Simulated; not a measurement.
# HfPd: the cost of one run

Program: an electronic-structure code. Level of theory: DFT LDA, scalar-relativistic, plane waves, PAW. These are calculated values, not measurements.

1 further run of the same task is left out (set aside as unsound or not needed).

**1. The starting structure**

The structure is cubic, space group Pm-3m (No. 221). Conventional cell: a = 3.306 Å, b = 3.306 Å, c = 3.306 Å, α = 90.00°, β = 90.00°, γ = 90.00°. Hf (site symmetry m-3m) is surrounded by 8 Pd at 2.86 Å. Pd (site symmetry m-3m) is surrounded by 8 Hf at 2.86 Å.

Coordinates:

```
Hf Pd
1.0
     3.30558    0.00000    0.00000
     0.00000    3.30558    0.00000
     0.00000    0.00000    3.30558
Hf Pd
1 1
Cartesian
  0.0000 0.0000 0.0000
  1.6528 1.6528 1.6528
```

The structure comes from the Materials Project (structure only).

**2. Probe: one point at the start**

input.yaml reads:

```yaml
crystal:
  lattice:
    - [3.30558441, 0.0, 0.0]
    - [0.0, 3.30558441, 0.0]
    - [0.0, 0.0, 3.30558441]
  atoms:
    - { symbol: Hf, position: [0.0, 0.0, 0.0] }
    - { symbol: Pd, position: [0.5, 0.5, 0.5] }
basis:
  ecutwfc: 420
kpoints:
  mp_grid: { grid: [6, 6, 6] }
hamiltonian:
  xc: lda
scf:
  occupations: { method: gaussian, width: 0.1 }
output:
  forces: true
  stress: true
  eigenvalues: true
```

Command:

```bash
dft run input.yaml --threads 1 --pin off --max-ram 1228MiB --backend cpu --events-out ev --progress --plain --runs-dir out
```

**Question.** How long does this run take on 1 thread of an Arm CPU, shared host, and how much memory does it need?

About 1.6 s, with a peak of 0.29 GiB.
